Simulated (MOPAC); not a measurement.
**CH4Cl2Ge (SMILES [CH3][GeH]([Cl])[Cl]) at PM6-D3H4**

What is the adiabatic ionisation energy of CH4Cl2Ge at PM6-D3H4? 

The results are computed with MOPAC 23.2.5.

2 further runs of the same task are left out: 2 set aside as unsound or not needed.

**1. Starting point**

CH4Cl2Ge has 8 atoms, charge 0, and is taken as a singlet. As SMILES, `[CH3][GeH]([Cl])[Cl]`. All atoms were displaced at random from a relaxed shape. The run starts from this shape.

Bond lengths: C1–Ge2 1.933 Å, Ge2–Cl3 2.168 Å, Ge2–Cl4 2.149 Å, C1–H5 1.099 Å, C1–H6 1.077 Å, C1–H7 1.080 Å, Ge2–H8 1.541 Å. Some angles: C1–Ge2–Cl3 108.6°, C1–Ge2–Cl4 109.2°, Cl3–Ge2–Cl4 106.8°, C1–Ge2–H8 116.6°, Cl3–Ge2–H8 106.8°, Cl4–Ge2–H8 108.4°, Ge2–C1–H5 109.3°, Ge2–C1–H6 109.2°, Ge2–C1–H7 109.0°, H5–C1–H6 110.9°.

**2. A structure relaxation at PM6-D3H4**

File ch4cl2ge.mop:

```
PM6-D3H4 EF GRADIENTS DISP CYCLES=300 GNORM=0.01 MULLIK AUX(PRECISION=6) THREADS=1
optimise of CH4Cl2Ge

C     -0.188219 1     1.071069 1    -0.132149 1
Ge     0.032850 1    -0.820628 1     0.198554 1
Cl     2.085466 1    -1.184778 1     0.795163 1
Cl    -0.281104 1    -1.900886 1    -1.632339 1
H     -1.214681 1     1.262419 1    -0.474810 1
H      0.021760 1     1.614722 1     0.772961 1
H      0.512571 1     1.378904 1    -0.894396 1
H     -0.863194 1    -1.439202 1     1.289332 1
```

Run with:

```
$ mopac ch4cl2ge.mop
```

ch4cl2ge.out:

```text
MOPAC v23.2.5
PM6-D3H4 CALCULATION RESULTS
[...]
 *  GNORM      - EXIT WHEN GRADIENT NORM DROPS BELOW 0.010
[...]
           Empirical Formula: C H4 Ge Cl2  =     8 atoms
      MOLECULAR POINT GROUP   :   Cs
[...]
 CYCLE:     1 TIME:   0.004 TIME LEFT:  2.00D  GRAD.:    56.932 HEAT: -60.87738
[...]
 CYCLE:    40 TIME:   0.000 TIME LEFT:  2.00D  GRAD.:     0.019 HEAT: -62.80195
[...]
     SCF FIELD WAS ACHIEVED
[...]
                              SUM =        -62.80195 KCAL/MOL = FINAL HEAT OF FORMATION
          TOTAL ENERGY            =       -768.42481 EV
          ELECTRONIC ENERGY       =      -2087.42606 EV
          CORE-CORE REPULSION     =       1319.00124 EV
          COSMO AREA              =        132.19 SQUARE ANGSTROMS
          COSMO VOLUME            =        125.60 CUBIC ANGSTROMS
          GRADIENT NORM           =          0.01900          =       0.00672 PER ATOM
          IONIZATION POTENTIAL    =         10.793652 EV
          HOMO LUMO ENERGIES (EV) =        -10.794 -0.769
          NO. OF FILLED LEVELS    =         13
          MOLECULAR WEIGHT        =        159.5386         POINT GROUP:  Cs
[...]
                             CARTESIAN COORDINATES
   1    C       -0.160960500     1.018848545    -0.145165755
   2   Ge        0.010701128    -0.836430921     0.235592795
   3   Cl        2.082848506    -1.149170329     0.784438021
   4   Cl       -0.283383001    -1.866834980    -1.647163685
   5    H       -1.188737706     1.256430365    -0.505691964
   6    H        0.057400988     1.631682489     0.760179243
   7    H        0.561028589     1.317291489    -0.944318915
   8    H       -0.850327106    -1.487316374     1.265054540
           Empirical Formula: C H4 Ge Cl2  =     8 atoms
      MOLECULAR POINT GROUP   :   Cs
[...]
              NET ATOMIC CHARGES AND DIPOLE CONTRIBUTIONS
  ATOM NO.   TYPE          CHARGE      No. of ELECS.   s-Pop       p-Pop       d-Pop
    1          C          -0.697520        4.6975     1.10265     3.59487
    2         Ge           0.728060        3.2719     1.16678     2.10516
    3         Cl          -0.328462        7.3285     1.99685     5.32846     0.00315
    4         Cl          -0.328536        7.3285     1.99685     5.32854     0.00315
    5          H           0.192052        0.8079     0.80795
    6          H           0.192167        0.8078     0.80783
    7          H           0.202910        0.7971     0.79709
    8          H           0.039329        0.9607     0.96067
 DIPOLE           X         Y         Z       TOTAL
 POINT-CHG.    -2.920     2.088     2.226     4.224
 HYBRID         0.471    -0.021    -0.453     0.654
 SUM           -2.448     2.068     1.773     3.663
[...]
 * JOB ENDED NORMALLY *
[...]
```

Wall time 0.1 s (1 thread of Intel Xeon 6975P-C (Granite Rapids), shared host).

Steps, from the record of the run:

| step | energy from the first frame kept (eV) | largest force (eV/Å) |
| --- | --- | --- |
| 0 | 0.0000 | 1.4024 |
| 2 | -0.0731 | 0.3188 |
| 4 | -0.0768 | 0.1902 |
| 6 | -0.0785 | 0.0660 |
| 8 | -0.0813 | 0.0738 |
| 10 | -0.0824 | 0.0358 |
| 12 | -0.0830 | 0.0365 |
| 14 | -0.0831 | 0.0201 |
| 16 | -0.0833 | 0.0276 |
| 18 | -0.0834 | 0.0090 |
| 20 | -0.0834 | 0.0062 |
| 22 | -0.0834 | 0.0101 |
| 24 | -0.0835 | 0.0039 |
| 26 | -0.0835 | 0.0024 |
| 28 | -0.0835 | 0.0016 |
| 30 | -0.0835 | 0.0009 |
| 32 | -0.0835 | 0.0006 |
| 34 | -0.0835 | 0.0005 |
| 36 | -0.0835 | 0.0008 |
| 38 | -0.0835 | 0.0004 |
| 39 | -0.0835 | 0.0005 |

After the run. Bond lengths: C1–Ge2 1.902 Å, Ge2–Cl3 2.166 Å, Ge2–Cl4 2.166 Å, C1–H5 1.115 Å, C1–H6 1.115 Å, C1–H7 1.118 Å, Ge2–H8 1.492 Å. Some angles: C1–Ge2–Cl3 106.1°, C1–Ge2–Cl4 106.1°, Cl3–Ge2–Cl4 106.3°, C1–Ge2–H8 120.8°, Cl3–Ge2–H8 108.3°, Cl4–Ge2–H8 108.3°, Ge2–C1–H5 110.8°, Ge2–C1–H6 110.9°, Ge2–C1–H7 110.2°, H5–C1–H6 109.0°.

**3. The doublet cation: a geometry optimisation at PM6-D3H4**

File job.mop:

```
DISP UHF DOUBLET CYCLES=300 CHARGE=1 GNORM=0.05 PM6-D3H4 THREADS=1 AUX(PRECISION=6)
CH4Cl2Ge, PM6-D3H4

C     -0.160960 +1     1.018849 +1    -0.145166 +1
Ge     0.010701 +1    -0.836431 +1     0.235593 +1
Cl     2.082849 +1    -1.149170 +1     0.784438 +1
Cl    -0.283383 +1    -1.866835 +1    -1.647164 +1
H     -1.188738 +1     1.256430 +1    -0.505692 +1
H      0.057401 +1     1.631682 +1     0.760179 +1
H      0.561029 +1     1.317291 +1    -0.944319 +1
H     -0.850327 +1    -1.487316 +1     1.265055 +1
```

Run with:

```
$ mopac job.mop
```

job.out, cut to the lines that bear on the results:

```text
MOPAC v23.2.5
PM6-D3H4 CALCULATION RESULTS
[...]
 *  GNORM      - EXIT WHEN GRADIENT NORM DROPS BELOW 0.050
[...]
           Empirical Formula: C H4 Ge Cl2  =     8 atoms
      MOLECULAR POINT GROUP   :   Cs
[...]
 CYCLE:     1 TIME:   0.008 TIME LEFT:  2.00D  GRAD.:    45.963 HEAT:  183.8984
[...]
 CYCLE:    37 TIME:   0.000 TIME LEFT:  2.00D  GRAD.:     0.040 HEAT:  168.4486
[...]
     SCF FIELD WAS ACHIEVED
[...]
                              SUM =        168.44862 KCAL/MOL = FINAL HEAT OF FORMATION
          TOTAL ENERGY            =       -758.33995 EV
          ELECTRONIC ENERGY       =      -2077.18359 EV
          CORE-CORE REPULSION     =       1318.84364 EV
          COSMO AREA              =        133.45 SQUARE ANGSTROMS
          COSMO VOLUME            =        128.97 CUBIC ANGSTROMS
          GRADIENT NORM           =          0.03964          =       0.01402 PER ATOM
          IONIZATION POTENTIAL    =         15.846827 EV
          ALPHA SOMO LUMO (EV)    =        -15.847 -6.562
          BETA  SOMO LUMO (EV)    =        -16.348 -7.987
          NO. OF ALPHA ELECTRONS  =         13
          NO. OF BETA  ELECTRONS  =         12
          MOLECULAR WEIGHT        =        159.5386         POINT GROUP:  Cs
[...]
                             CARTESIAN COORDINATES
[...]
              NET ATOMIC CHARGES AND DIPOLE CONTRIBUTIONS
  ATOM NO.   TYPE          CHARGE      No. of ELECS.   s-Pop       p-Pop       d-Pop
    1          C          -0.437413        4.4374     1.19929     3.23812
    2         Ge           0.928918        3.0711     1.20467     1.86641
    3         Cl          -0.090517        7.0905     1.99754     5.08872     0.00425
    4         Cl          -0.090581        7.0906     1.99754     5.08879     0.00425
    5          H           0.194105        0.8059     0.80589
    6          H           0.194114        0.8059     0.80589
    7          H           0.200313        0.7997     0.79969
    8          H           0.101061        0.8989     0.89894
 DIPOLE           X         Y         Z       TOTAL
 POINT-CHG.    -3.024     1.658     2.462     4.238
 HYBRID         0.561     0.102    -0.577     0.811
 SUM           -2.464     1.759     1.886     3.567
[...]
                    (S**2)  =    0.755729
[...]
 * JOB ENDED NORMALLY *
[...]
```

It took 0.12 s on 1 thread of Intel Xeon 6975P-C (Granite Rapids), shared host.

The path in brief:

| step | energy from the first frame kept (eV) | largest force (eV/Å) |
| --- | --- | --- |
| 0 | 0.0000 | 1.4648 |
| 2 | -0.3242 | 1.7266 |
| 4 | -0.4337 | 3.0728 |
| 6 | -0.6052 | 0.3839 |
| 8 | -0.6483 | 0.1913 |
| 10 | -0.6537 | 0.1407 |
| 12 | -0.6646 | 0.2144 |
| 14 | -0.6687 | 0.0610 |
| 16 | -0.6693 | 0.0241 |
| 18 | -0.6694 | 0.0279 |
| 20 | -0.6695 | 0.0156 |
| 22 | -0.6696 | 0.0109 |
| 24 | -0.6696 | 0.0192 |
| 26 | -0.6698 | 0.0174 |
| 28 | -0.6698 | 0.0076 |
| 30 | -0.6699 | 0.0109 |
| 32 | -0.6699 | 0.0035 |
| 34 | -0.6700 | 0.0035 |
| 36 | -0.6700 | 0.0011 |

After the run. Bond lengths: Ge2–Cl3 2.056 Å, Ge2–Cl4 2.056 Å, C1–H5 1.096 Å, C1–H6 1.096 Å, C1–H7 1.097 Å, Ge2–H8 1.481 Å. Angles: Cl3–Ge2–Cl4 112.9°, Cl3–Ge2–H8 122.9°, Cl4–Ge2–H8 122.8°, H5–C1–H6 118.5°, H5–C1–H7 117.5°, H6–C1–H7 117.5°. A long bond or contact: C1–Ge2 2.428 Å.

**4. Outcome**

At PM6-D3H4:

| quantity | value |
| --- | --- |
| run 1, PM6-D3H4: total energy at the end | -28.23909 Eh |
| run 1, PM6-D3H4: dipole moment | 3.66 D |
| run 1, PM6-D3H4: HOMO energy | -10.79 eV |
| run 1, PM6-D3H4: LUMO energy | -0.77 eV |
| run 1, PM6-D3H4: HOMO–LUMO gap | 10.03 eV |
| run 1, PM6-D3H4: dispersion energy | -3.34 kJ/mol |
| run 1, PM6-D3H4: heat of formation | -62.8 kcal/mol |
| doublet cation: total energy at the end | -27.86848 Eh |
| doublet cation: HOMO energy (over α and β) | -15.85 eV |
| doublet cation: LUMO energy (over α and β) | -7.99 eV |
| doublet cation: dispersion energy | -3.75 kJ/mol |
| doublet cation: heat of formation | 168.4 kcal/mol |
| doublet cation: ⟨S²⟩ | 0.756 |
| adiabatic ionisation energy (to the doublet cation, no zero-point term) | 10.028 eV |

The adiabatic ionisation energy (to the doublet cation, no zero-point term) is 10.03 eV (968 kJ/mol). The optimisation (run 1, PM6-D3H4) took 39 steps and changed the energy by -0.083 eV. Mulliken charges (run 1, PM6-D3H4) run from -0.87 on C1 to +0.67 on Ge2. The optimisation (doublet cation) took 36 steps and changed the energy by -0.670 eV.
